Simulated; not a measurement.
# In: properties of a relaxed candidate, part 2 of 3

The task, for In: compute bands, density of states and charges, tighten the relaxation and test it by its phonons.

DFT PBE, scalar-relativistic, plane waves, PAW. Earlier steps stand in the parts before.

## (3) A stricter relaxation, on the response runs' mesh and smearing

Contents of input.yaml:

```yaml
crystal:
  lattice:
    - [6.3655736938, -2.89e-08, 0.0]
    - [-3.1827868219, 5.512748543, 0.0]
    - [0.0, 0.0, 3.1937164321]
  atoms:
    - { symbol: In, position: [0.4724759836, 0.0, 0.0] }
    - { symbol: In, position: [0.0, 0.4724759836, 0.0] }
    - { symbol: In, position: [0.5275240164, 0.5275240164, 0.0] }
    - { symbol: In, position: [0.0, 0.0, 0.5] }
basis:
  ecutwfc: 420
kpoints:
  mp_grid: { grid: [12, 12, 14] }
hamiltonian:
  xc: pbe
scf:
  occupations: { method: fermi_dirac, width: 0.15 }
output:
  forces: true
  stress: true
  eigenvalues: true
relax:
  adjacent_minimum: "off"
  f_tol: 0.001
  max_steps: 60
  cell: { stress_tol: 0.01 }
```

Run with:

```sh
dft run input.yaml --threads 1 --pin off --max-ram 3072MiB --backend cpu --events-out ev --progress --plain --runs-dir out
```

The program printed:

```text
Warning: RAYON_NUM_THREADS=1 ignored (pool sized by the plan → 1); use --threads N
band count auto-derived: 33 (N_el = 52.0; filled up to band 26; 32 by the electrons, moments and atoms)
Engine: dft, x86_64-unknown-linux-gnu
Pseudopotentials: kind: paw
Pseudopotential: In, paw, valence charge 13, recommended cutoff 420 eV (normal), In.paw
Functional definition: PBE
  parameter kappa = 0.804
  parameter beta = 0.06672455060314922
  exchange = pbe_x(kappa = kappa, mu = beta*pi^2/3)
  correlation = pbe_c(beta = beta)
Crystal: 4 atoms, lattice volume = 112.073 Å³
Basis set: ecut = 420 eV, 2195 PW (Γ), exchange–correlation on 90×90×48 points (8 copies of the dense FFT grid, shifted against one another)
Bands: 33, of which v1, the nominal top of the filled ones, is band 26 counted from 1 (25 counted from 0)
Symmetry: 12 space group operations
Space group: P-62m (ITA 189), of the structure as read, at distance tolerance 4.8e-5 Å
k-points: 152 of 2016 (time reversal used)
Non-local potential: In, projectors of the file, l = 0: 2, l = 1: 2, l = 2: 2, l = 3: 2
PAW form: soft (Blöchl's): semilocal exchange-correlation on the pseudo side does not see the compensation charge
PAW one-centre angular grid: In, 590 points (default); XC on 64 Gauss nodes
Initial density: superposition of atomic densities (neutral atoms: chi_scale 0, normalization atom), corrected by the library's trained network
Initial wavefunctions: pseudopotential atomic-orbital guess
Functional: x = pbe(κ = 0.804, μ = 0.2195149727645171), c = pbe(β = 0.06672455060314922)
SCF iter   1: F=—  HF=-22391.356281 eV  |F-HF|=—  |Δ(HF+E_count)|=         —  Δρ=1.30e-3  dr2=3.63e-3  ethr=1.77e-3  ⟨swp⟩=6.8  Hψ=21027  notcnv=0  defer=26
preconditioner: auto → Kerker (q_TF=auto, 2.401 Å⁻¹)  [metal: Δε(μ)=0.004 eV  Ē_g=15.283 eV  σ=0.150 eV  W_gap=0.01  n_scr=32 (ndim 8)  ℏωp=25.3 eV  f_vac=0.000  D(μ)=2.03/eV (n_scr^D=6)]
SCF iter   2: F=—  HF=-22391.351950 eV  |F-HF|=—  |Δ(HF+E_count)|=   4.33e-3  Δρ=6.92e-4  dr2=1.68e-3  ethr=6.98e-6  ⟨swp⟩=2.0  Hψ=9786  notcnv=0  defer=22
SCF iter   3: F=—  HF=-22391.351710 eV  |F-HF|=—  |Δ(HF+E_count)|=   2.40e-4  Δρ=4.33e-4  dr2=4.09e-4  ethr=3.23e-6  ⟨swp⟩=2.6  Hψ=9095  notcnv=0  defer=22
SCF iter   4: F=—  HF=-22391.351638 eV  |F-HF|=—  |Δ(HF+E_count)|=   7.25e-5  Δρ=2.36e-4  dr2=4.63e-5  ethr=7.86e-7  ⟨swp⟩=2.0  Hψ=5598  notcnv=0  defer=22
SCF iter   5: F=—  HF=-22391.351620 eV  |F-HF|=—  |Δ(HF+E_count)|=   1.79e-5  Δρ=2.64e-5  dr2=1.04e-6  ethr=8.91e-8  ⟨swp⟩=2.0  Hψ=8971  notcnv=0  defer=22
SCF iter   6: F=—  HF=-22391.351620 eV  |F-HF|=—  |Δ(HF+E_count)|=   4.10e-7  Δρ=1.94e-5  dr2=3.41e-7  ethr=2.00e-9  ⟨swp⟩=2.0  Hψ=6136  notcnv=0  defer=22
SCF iter   7: F=-22391.351620 eV  HF=-22391.351620 eV  |F-HF|=1.49e-8  |Δ(HF+E_count)|=   9.69e-8  Δρ=4.69e-6  dr2=2.11e-8  ethr=1.92e-10  ⟨swp⟩=3.9  Hψ=20462  notcnv=0
SCF 1 converged in 7 iterations: F = -22391.351620 eV  dr2 = 2.11e-8
relax step   1: F+E_penalty+E_count = -22391.35162030 eV  Δ(F+E_penalty+E_count) = +0.000e0 eV  max|allowed force component| = 5.470e-3 eV/Å  Δτ_max = 0.0000 Å  P = +0.085 GPa  Ω = 112.073 Å³  (7 SCF iters, dr2 threshold 1.00e-7 eV, accepted)
Crystal: 4 atoms, lattice volume = 112.316 Å³
Basis set: ecut = 420 eV, 2219 PW (Γ), exchange–correlation on 90×90×48 points (8 copies of the dense FFT grid, shifted against one another)
Initial density: handed on by an earlier stage of this run
Initial wavefunctions: those handed on with the density
iter 1 solved again at ethr=2.04e-8 eV; its pass at ethr=3.10e-3 eV (dr2=1.06e-5 eV) is discarded
SCF iter   1: F=—  HF=-22391.351740 eV  |F-HF|=—  |Δ(HF+E_count)|=         —  Δρ=9.23e-5  dr2=8.04e-6  ethr=2.04e-8  ⟨swp⟩=3.8  Hψ=28696  notcnv=0
preconditioner: auto → Kerker (q_TF=auto, 2.400 Å⁻¹)  [metal: Δε(μ)=0.009 eV  Ē_g=15.279 eV  σ=0.150 eV  W_gap=0.01  n_scr=32 (ndim 8)  ℏωp=25.3 eV  f_vac=0.000  D(μ)=2.03/eV (n_scr^D=6)]
SCF iter   2: F=—  HF=-22391.351740 eV  |F-HF|=—  |Δ(HF+E_count)|=   3.63e-7  Δρ=5.77e-5  dr2=3.56e-6  ethr=1.55e-8  ⟨swp⟩=1.0  Hψ=5016  notcnv=0
SCF iter   3: F=—  HF=-22391.351739 eV  |F-HF|=—  |Δ(HF+E_count)|=   3.59e-7  Δρ=9.12e-6  dr2=1.47e-7  ethr=6.85e-9  ⟨swp⟩=1.4  Hψ=5189  notcnv=0
SCF iter   4: F=-22391.351739 eV  HF=-22391.351739 eV  |F-HF|=2.91e-9  |Δ(HF+E_count)|=   4.05e-9  Δρ=3.29e-6  dr2=1.54e-8  ethr=7.73e-11  ⟨swp⟩=5.5  Hψ=20937  notcnv=0
SCF 2 converged in 4 iterations: F = -22391.351739 eV  dr2 = 1.54e-8
relax step   2: F+E_penalty+E_count = -22391.35173934 eV  Δ(F+E_penalty+E_count) = -1.190e-4 eV  max|allowed force component| = 5.396e-3 eV/Å  Δτ_max = 0.0024 Å  P = +0.012 GPa  Ω = 112.316 Å³  energy of the carried Pulay correction = -6.085e-5 eV  (4 SCF iters, dr2 threshold 4.02e-8 eV, accepted)
Crystal: 4 atoms, lattice volume = 112.441 Å³
iter 1 solved again at ethr=6.29e-8 eV; its pass at ethr=3.10e-3 eV (dr2=3.27e-5 eV) is discarded
SCF iter   1: F=—  HF=-22391.351864 eV  |F-HF|=—  |Δ(HF+E_count)|=         —  Δρ=2.16e-4  dr2=3.51e-5  ethr=6.29e-8  ⟨swp⟩=3.0  Hψ=26194  notcnv=0
preconditioner: auto → Kerker (q_TF=auto, 2.399 Å⁻¹)  [metal: Δε(μ)=0.017 eV  Ē_g=15.275 eV  σ=0.150 eV  W_gap=0.03  n_scr=32 (ndim 8)  ℏωp=25.3 eV  f_vac=0.000  D(μ)=2.04/eV (n_scr^D=6)]
SCF iter   2: F=—  HF=-22391.351862 eV  |F-HF|=—  |Δ(HF+E_count)|=   2.85e-6  Δρ=1.27e-4  dr2=1.58e-5  ethr=6.29e-8  ⟨swp⟩=1.0  Hψ=5016  notcnv=0
SCF iter   3: F=—  HF=-22391.351861 eV  |F-HF|=—  |Δ(HF+E_count)|=   8.99e-7  Δρ=1.81e-5  dr2=6.33e-7  ethr=3.04e-8  ⟨swp⟩=1.3  Hψ=5133  notcnv=0
SCF iter   4: F=—  HF=-22391.351868 eV  |F-HF|=—  |Δ(HF+E_count)|=   7.06e-6  Δρ=8.48e-6  dr2=1.19e-7  ethr=1.22e-9  ⟨swp⟩=2.9  Hψ=9286  notcnv=0
SCF iter   5: F=—  HF=-22391.351868 eV  |F-HF|=—  |Δ(HF+E_count)|=   6.61e-9  Δρ=1.66e-6  dr2=6.22e-9  ethr=2.29e-10  ⟨swp⟩=2.0  Hψ=5770  notcnv=0
SCF iter   6: F=-22391.351868 eV  HF=-22391.351868 eV  |F-HF|=1.82e-11  |Δ(HF+E_count)|=  1.64e-10  Δρ=5.13e-7  dr2=5.21e-10  ethr=8.64e-12  ⟨swp⟩=4.6  Hψ=16077  notcnv=0
SCF 3 converged in 6 iterations: F = -22391.351868 eV  dr2 = 5.21e-10
relax step   3: F+E_penalty+E_count = -22391.35186779 eV  Δ(F+E_penalty+E_count) = -1.285e-4 eV  max|allowed force component| = 5.220e-3 eV/Å  Δτ_max = 0.0069 Å  P = -0.029 GPa  Ω = 112.441 Å³  energy of the carried Pulay correction = -9.188e-5 eV  (6 SCF iters, dr2 threshold 4.49e-9 eV, accepted)
[... 10 lines left out ...]
relax step   4: F+E_penalty+E_count = -22391.35225867 eV  Δ(F+E_penalty+E_count) = -3.909e-4 eV  max|allowed force component| = 1.924e-3 eV/Å  Δτ_max = 0.0304 Å  P = +0.030 GPa  Ω = 112.188 Å³  energy of the carried Pulay correction = -2.883e-5 eV  (6 SCF iters, dr2 threshold 3.80e-9 eV, accepted)
[... 10 lines left out ...]
relax step   5: F+E_penalty+E_count = -22391.35242414 eV  Δ(F+E_penalty+E_count) = -1.655e-4 eV  max|allowed force component| = 1.078e-3 eV/Å  Δτ_max = 0.0267 Å  P = +0.009 GPa  Ω = 112.223 Å³  energy of the carried Pulay correction = -3.759e-5 eV  (6 SCF iters, dr2 threshold 6.87e-9 eV, accepted)
[... 10 lines left out ...]
relax step   6: F+E_penalty+E_count = -22391.35243929 eV  Δ(F+E_penalty+E_count) = -1.515e-5 eV  max|allowed force component| = 3.621e-4 eV/Å  Δτ_max = 0.0158 Å  P = -0.014 GPa  Ω = 112.285 Å³  energy of the carried Pulay correction = -5.299e-5 eV  (6 SCF iters, dr2 threshold 7.04e-10 eV, accepted)
[... 9 lines left out ...]
relax step   7: F+E_penalty+E_count = -22391.35246372 eV  Δ(F+E_penalty+E_count) = -2.443e-5 eV  max|allowed force component| = 1.585e-4 eV/Å  Δτ_max = 0.0109 Å  P = +0.002 GPa  Ω = 112.223 Å³  energy of the carried Pulay correction = -3.749e-5 eV  (6 SCF iters, dr2 threshold 5.08e-10 eV, accepted)
[... 12 lines left out ...]
relax step   8: F+E_penalty+E_count = -22391.35246443 eV  Δ(F+E_penalty+E_count) = -7.128e-7 eV  max|allowed force component| = 2.360e-5 eV/Å  Δτ_max = 0.0037 Å  P = +0.000 GPa  Ω = 112.225 Å³  energy of the carried Pulay correction = -3.806e-5 eV  (8 SCF iters, accepted)
[... 10 lines left out ...]
relax step   9: F+E_penalty+E_count = -22391.35246448 eV  Δ(F+E_penalty+E_count) = -4.452e-8 eV  max|allowed force component| = 3.793e-6 eV/Å  Δτ_max = 0.0012 Å  P = +0.000 GPa  Ω = 112.225 Å³  energy of the carried Pulay correction = -3.807e-5 eV  (7 SCF iters, accepted)
Initial wavefunctions: pseudopotential atomic-orbital guess (no wavefunctions were taken with the density)
iter 1 solved again at ethr=3.94e-7 eV; its pass at ethr=3.10e-3 eV (dr2=2.05e-4 eV) is discarded
SCF iter   1: F=—  HF=-22391.352501 eV  |F-HF|=—  |Δ(HF+E_count)|=         —  Δρ=1.16e-5  dr2=2.30e-8  ethr=3.94e-7  ⟨swp⟩=2.4  Hψ=31674  notcnv=0
eigensolver tolerance schedule: the retry pair's looser diagonalisation over-reported the residual by 8895.92 of it (diagonalisation noise at an unbounded share of the residual, at the tolerance the schedule requests for it); recorded, not acted on — ethr = c·dr2/N_el stays at c = 1.0e-1
SCF iter   2: F=—  HF=-22391.352498 eV  |F-HF|=—  |Δ(HF+E_count)|=   3.41e-6  Δρ=6.01e-6  dr2=6.20e-9  ethr=4.43e-11  ⟨swp⟩=3.0  Hψ=13019  notcnv=0
SCF iter   3: F=—  HF=-22391.352498 eV  |F-HF|=—  |Δ(HF+E_count)|=   5.19e-8  Δρ=2.09e-6  dr2=7.17e-10  ethr=1.19e-11  ⟨swp⟩=2.5  Hψ=9172  notcnv=0
SCF iter   4: F=—  HF=-22391.352498 eV  |F-HF|=—  |Δ(HF+E_count)|=   6.00e-9  Δρ=2.15e-7  dr2=2.57e-11  ethr=1.38e-12  ⟨swp⟩=2.2  Hψ=8966  notcnv=0
SCF iter   5: F=-22391.352498 eV  HF=-22391.352498 eV  |F-HF|=1.09e-11  |Δ(HF+E_count)|=  1.46e-11  Δρ=2.37e-8  dr2=5.80e-13  ethr=1.00e-12  ⟨swp⟩=4.4  Hψ=23528  notcnv=0
SCF 10 converged in 5 iterations: F = -22391.352498 eV  dr2 = 5.80e-13
relax step  10: F+E_penalty+E_count = -22391.35249766 eV  Δ(F+E_penalty+E_count) = -3.319e-5 eV  max|allowed force component| = 3.020e-7 eV/Å  Δτ_max = 0.0000 Å  P = -0.000 GPa  Ω = 112.225 Å³  stress off target by 4.02e-4 GPa  SCF on the basis re-selected at this cell (its energy is not comparable with the rows above)  (5 SCF iters)
basis re-selected at this cell: Δ(F+E_penalty+E_count) = -3.319e-5 eV, ΔP = -0.000 GPa vs the last step (what re-selecting the basis moved, of the pressure what is left beyond the Pulay correction that the steps carried, after the strain that the cell walked since its last selection, with what the two solves' SCF thresholds leave and, on support functions, any second-order correction that the steps lacked; it is no measure of the basis error at this ecutwfc). This SCF's stress stands 4.02e-4 GPa from its target on what of the cell is left free (relax.cell.stress_tol is 1.00e-2 GPa) and its largest allowed force component is 3.02e-7 eV/Å (relax.f_tol is 1.00e-3 eV/Å): within both
SCF converged after 5 iterations
Free energy (F): -22391.352498 eV
Harris-Foulkes:  -22391.352498 eV  (|F-HF|=1.09e-11)
Internal energy: -22391.200207 eV  (E = F + TS)
E sigma→0 (E₀):  -22391.276353 eV
Entropy (-TS):   -0.152290 eV (-38.073 meV/atom)
Fermi energy:    9.264904 eV
--- Per-component energies (eV) ---
  E_band       = -141.640200
  E_kinetic    = 963.533019
  E_local      = -4505.718599  (includes V_loc(G=0)·N_el)
  E_nonlocal   = 1464.028617
  E_hartree    = 1765.280519
  E_xc         = -862.975634
  E_vxc        = -398.523203  (∫ρ·V_xc dr)
  E_paw        = -16608.325583  (= ΣΔE_a)
  E_vpaw       = -1195.521176  (= ΣTr[D̂ρ^β])
  E_aug_tail   = 0.000103  (compensation charges beyond the density's cutoff)
  E_ewald      = -4607.022650
  E_smearing   = -0.152290  (= −TS)
  E_closure    = -0.000000  (closes the sum)
  Σ components = -22391.352498   (vs F -22391.352498, Δ=0.00e0)
--- Forces (eV/Å), atoms counted from 1 ---
  atom   1  In    -0.00000030     0.00000000     0.00000000
  atom   2  In     0.00000015    -0.00000026     0.00000000
  atom   3  In     0.00000015     0.00000026     0.00000000
  atom   4  In    -0.00000000    -0.00000000     0.00000000
  max |Σ_I F_I| component: 3.47e-18 eV/Å
--- Stress (GPa, compression-positive) ---
       -0.000402      -0.000000       0.000000
       -0.000000      -0.000402       0.000000
        0.000000       0.000000      -0.000090
  P = ⅓ Tr σ = -0.0003 GPa (-0.003 kbar)
--- Band table (eV; the first three rows and the last of 152) ---
  k-point 0: bands = ["-5.6110", "-5.5103", "-5.5103", "-5.4410", "-5.3837", "-5.3230", "-5.3230", "-5.2549", "-5.2549", "-5.2091", "-5.2035", "-5.2035", "-5.0713", "-5.0526", "-5.0526", "-5.0195", "-5.0195", "-5.0135", "-5.0135", "-4.9479", "0.1857", "4.9825", "5.0514", "5.0514", "6.1814", "6.2823", "6.2823", "14.8546", "14.8546", "15.0037", "15.2100", "18.1837", "18.1837"]
  k-point 1: bands = ["-5.5964", "-5.5006", "-5.5006", "-5.4281", "-5.3676", "-5.3083", "-5.3083", "-5.2520", "-5.2520", "-5.2210", "-5.2115", "-5.2115", "-5.0790", "-5.0618", "-5.0618", "-5.0236", "-5.0236", "-5.0203", "-5.0203", "-4.9474", "0.2661", "5.0493", "5.1228", "5.1228", "6.2628", "6.3757", "6.3757", "14.1817", "14.9115", "14.9115", "15.0956", "18.1642", "18.1642"]
  k-point 2: bands = ["-5.5599", "-5.4783", "-5.4783", "-5.3947", "-5.3156", "-5.2637", "-5.2637", "-5.2541", "-5.2437", "-5.2437", "-5.2329", "-5.2329", "-5.1005", "-5.0889", "-5.0889", "-5.0500", "-5.0500", "-5.0226", "-5.0226", "-4.9460", "0.5087", "5.2500", "5.3393", "5.3393", "6.5016", "6.6529", "6.6529", "12.4309", "15.0302", "15.0302", "15.3647", "16.7722", "16.7722"]
  k-point 151: bands = ["-5.3780", "-5.3780", "-5.3751", "-5.3751", "-5.3613", "-5.3552", "-5.2883", "-5.2883", "-5.2557", "-5.2557", "-5.2036", "-5.1193", "-5.1050", "-5.1050", "-5.0959", "-5.0959", "-4.9997", "-4.9997", "-4.9423", "-4.9301", "5.1852", "5.1852", "5.9833", "6.1060", "7.0985", "7.0985", "9.8976", "10.3185", "11.3277", "11.3277", "13.0806", "13.0806", "14.8541"]
--- Relaxed structure (9 steps of the walk, 9 accepted, 1 SCFs on fresh bases) ---
  F+E_penalty+E_count = -22391.35249766 eV   max|allowed force component| = 3.020e-7 eV/Å   (the final SCF, on the basis selected at the relaxed cell)
  cell:  # Å, volume = 112.2253 Å³
    - [6.389001284273518, -2.899005942237178e-8, 0.0]
    - [-3.1945006170306316, 5.533037431487301, 0.0]
    - [0.0, 0.0, 3.1746379789604067]
  atoms:
    - { symbol: In, position: [0.4878705677298185, 1.5017186915395012e-18, 0.0] }
    - { symbol: In, position: [8.326672684688674e-17, 0.48787056772981846, 0.0] }
    - { symbol: In, position: [0.5121294322701816, 0.5121294322701816, 0.0] }
    - { symbol: In, position: [-4.462611786648649e-20, 6.686841158149881e-19, 0.5] }
```

Run time: 7.7 min. Hardware: 1 thread of Intel Xeon Platinum 8259CL at 2.50GHz (Skylake/Cascade Lake), shared host; peak memory 0.73 GiB.

The steps of the relaxation:

```csv
step,E - E(step 1) (eV/cell),largest force component (eV/Å),pressure (GPa),volume (Å³)
1,0.0000,0.0055,0.09,112.07
2,-0.0001,0.0054,0.01,112.32
3,-0.0002,0.0052,-0.03,112.44
4,-0.0006,0.0019,0.03,112.19
5,-0.0008,0.0011,0.01,112.22
6,-0.0008,0.0004,-0.01,112.28
7,-0.0008,0.0002,0.00,112.22
8,-0.0008,0.0000,0.00,112.23
9,-0.0008,0.0000,0.00,112.23
10,-0.0009,0.0000,0.00,112.23
```

Step 1 is the start. Step 10 repeats the geometry before it on a plane-wave basis chosen anew for that cell, so its energy need not be comparable with the rows above.

|  | before | after | change |
| --- | --- | --- | --- |
| a (Å) | 6.366 | 6.389 | +0.4 % |
| b (Å) | 6.366 | 6.389 | +0.4 % |
| c (Å) | 3.194 | 3.175 | -0.6 % |
| volume (Å³/atom) | 28.02 | 28.06 | +0.1 % |
| shortest distance (Å) | 3.194 | 3.175 | -0.6 % |
| space group (0.01 Å) | P-62m | P-62m | same |

Forces and stress were held to the start's 12 operations: a distortion of lower symmetry was not tested.

## (4) Phonons on a q mesh

Contents of input.yaml:

```yaml
crystal:
  lattice:
    - [6.3890012843, -2.9e-08, 0.0]
    - [-3.194500617, 5.5330374315, 0.0]
    - [0.0, 0.0, 3.174637979]
  atoms:
    - { symbol: In, position: [0.4878705677, 0.0, 0.0] }
    - { symbol: In, position: [0.0, 0.4878705677, 0.0] }
    - { symbol: In, position: [0.5121294323, 0.5121294323, 0.0] }
    - { symbol: In, position: [0.0, 0.0, 0.5] }
basis:
  ecutwfc: 420
kpoints:
  mp_grid: { grid: [12, 12, 14] }
hamiltonian:
  xc: pbe
scf:
  occupations: { method: fermi_dirac, width: 0.15 }
output:
  eigenvalues: true
phonons:
  method: dfpt
  eigenvectors: true
  qmesh: [1, 1, 2]
  temperatures: { t_max: 1000, t_step: 100 }
  qpath:
    path:
      - [[0.0, 0.0, 0.0], [0.5, 0.0, 0.0], [0.33333333, 0.33333333, 0.0], [0.0, 0.0, 0.0], [0.0, 0.0, 0.5], [0.5, 0.0, 0.5], [0.33333333, 0.33333333, 0.5], [0.0, 0.0, 0.5]]
      - [[0.5, 0.0, 0.5], [0.5, 0.0, 0.0]]
      - [[0.33333333, 0.33333333, 0.5], [0.33333333, 0.33333333, 0.0]]
    npoints: 8
```

Run with:

```sh
dft run input.yaml --threads 1 --pin off --max-ram 3072MiB --backend cpu --events-out ev --progress --plain --runs-dir out
```

The program printed:

```text
Warning: RAYON_NUM_THREADS=1 ignored (pool sized by the plan → 1); use --threads N
band count auto-derived: 33 (N_el = 52.0; filled up to band 26; 32 by the electrons, moments and atoms)
[... 8 set-up lines as earlier in the session ...]
Crystal: 4 atoms, lattice volume = 112.225 Å³
Basis set: ecut = 420 eV, 2195 PW (Γ), exchange–correlation on 90×90×48 points (8 copies of the dense FFT grid, shifted against one another)
Bands: 33, of which v1, the nominal top of the filled ones, is band 26 counted from 1 (25 counted from 0)
[... 1 set-up line as earlier in the session ...]
k-points: 152 of 2016 (time reversal used)
[... 6 set-up lines as earlier in the session ...]
SCF iter   1: F=—  HF=-22391.357123 eV  |F-HF|=—  |Δ(HF+E_count)|=         —  Δρ=1.33e-3  dr2=3.50e-3  ethr=1.77e-3  ⟨swp⟩=6.9  Hψ=21065  notcnv=0  defer=26
preconditioner: auto → Kerker (q_TF=auto, 2.400 Å⁻¹)  [metal: Δε(μ)=0.039 eV  Ē_g=15.276 eV  σ=0.150 eV  W_gap=0.06  n_scr=32 (ndim 8)  ℏωp=25.3 eV  f_vac=0.000  D(μ)=2.05/eV (n_scr^D=6)]
SCF iter   2: F=—  HF=-22391.352817 eV  |F-HF|=—  |Δ(HF+E_count)|=   4.31e-3  Δρ=6.92e-4  dr2=1.58e-3  ethr=6.73e-6  ⟨swp⟩=2.0  Hψ=9884  notcnv=0  defer=21
SCF iter   3: F=—  HF=-22391.352587 eV  |F-HF|=—  |Δ(HF+E_count)|=   2.30e-4  Δρ=4.27e-4  dr2=3.87e-4  ethr=3.03e-6  ⟨swp⟩=2.6  Hψ=9082  notcnv=0  defer=21
SCF iter   4: F=—  HF=-22391.352521 eV  |F-HF|=—  |Δ(HF+E_count)|=   6.55e-5  Δρ=2.22e-4  dr2=4.22e-5  ethr=7.43e-7  ⟨swp⟩=2.0  Hψ=5579  notcnv=0  defer=21
SCF iter   5: F=—  HF=-22391.352501 eV  |F-HF|=—  |Δ(HF+E_count)|=   1.97e-5  Δρ=2.37e-5  dr2=8.79e-7  ethr=8.12e-8  ⟨swp⟩=2.0  Hψ=8965  notcnv=0  defer=21
SCF iter   6: F=—  HF=-22391.352498 eV  |F-HF|=—  |Δ(HF+E_count)|=   3.66e-6  Δρ=1.82e-5  dr2=3.14e-7  ethr=1.69e-9  ⟨swp⟩=2.5  Hψ=8294  notcnv=0  defer=21
SCF iter   7: F=—  HF=-22391.352498 eV  |F-HF|=—  |Δ(HF+E_count)|=   8.39e-8  Δρ=3.69e-6  dr2=1.46e-8  ethr=6.04e-10  ⟨swp⟩=2.0  Hψ=8819  notcnv=0  defer=21
SCF iter   8: F=—  HF=-22391.352498 eV  |F-HF|=—  |Δ(HF+E_count)|=   2.35e-9  Δρ=5.79e-7  dr2=2.44e-10  ethr=2.81e-11  ⟨swp⟩=2.0  Hψ=8981  notcnv=0  defer=21
SCF iter   9: F=—  HF=-22391.352498 eV  |F-HF|=—  |Δ(HF+E_count)|=  3.64e-11  Δρ=2.82e-7  dr2=4.95e-11  ethr=1.00e-12  ⟨swp⟩=2.1  Hψ=8298  notcnv=0  defer=21
SCF iter  10: F=-22391.352498 eV  HF=-22391.352498 eV  |F-HF|=0.00e0  |Δ(HF+E_count)|=  2.18e-11  Δρ=1.47e-8  dr2=3.08e-13  ethr=1.00e-12  ⟨swp⟩=5.0  Hψ=23430  notcnv=0
SCF 1 converged in 10 iterations: F = -22391.352498 eV  dr2 = 3.08e-13
phonons: the bands overlap, so this run is a metal and interpolates without the dipole-dipole term. If the crystal is really an insulator or semiconductor, its LO-TO splitting is missing
NSCF: frozen V_eff on 152 k-points
NSCF: frozen V_eff on 344 k-points
DFPT response loops at q = (0, 0, 0) (fractional): preconditioner auto → Kerker (q_TF=auto, 2.400 Å⁻¹) (partly filled bands, converged f_vac=0.000); β = 1.00, the filter's whole step (`scf.mixing.beta` (0.50) is not read by the response loops under this deck's `scf.mixing.preconditioner`; to damp them name `kerker` or `kerker_dos`, under which they read `scf.mixing.beta`, and type it under 1.00, their step now; both keys bind the ground state too); Broyden in place of MSR1
the response loops of the zone centre start from zero, take more passes and end by a threshold: the memory limit or budget leaves too little room for the subspace of the ground state's own states beside the solves, or none could be made (phonons.method)
```

Wall time 19 min (1 thread of Intel Xeon Platinum 8259CL at 2.50GHz (Skylake/Cascade Lake), shared host).

It was stopped at the time limit.

[end of part 2 of 3]
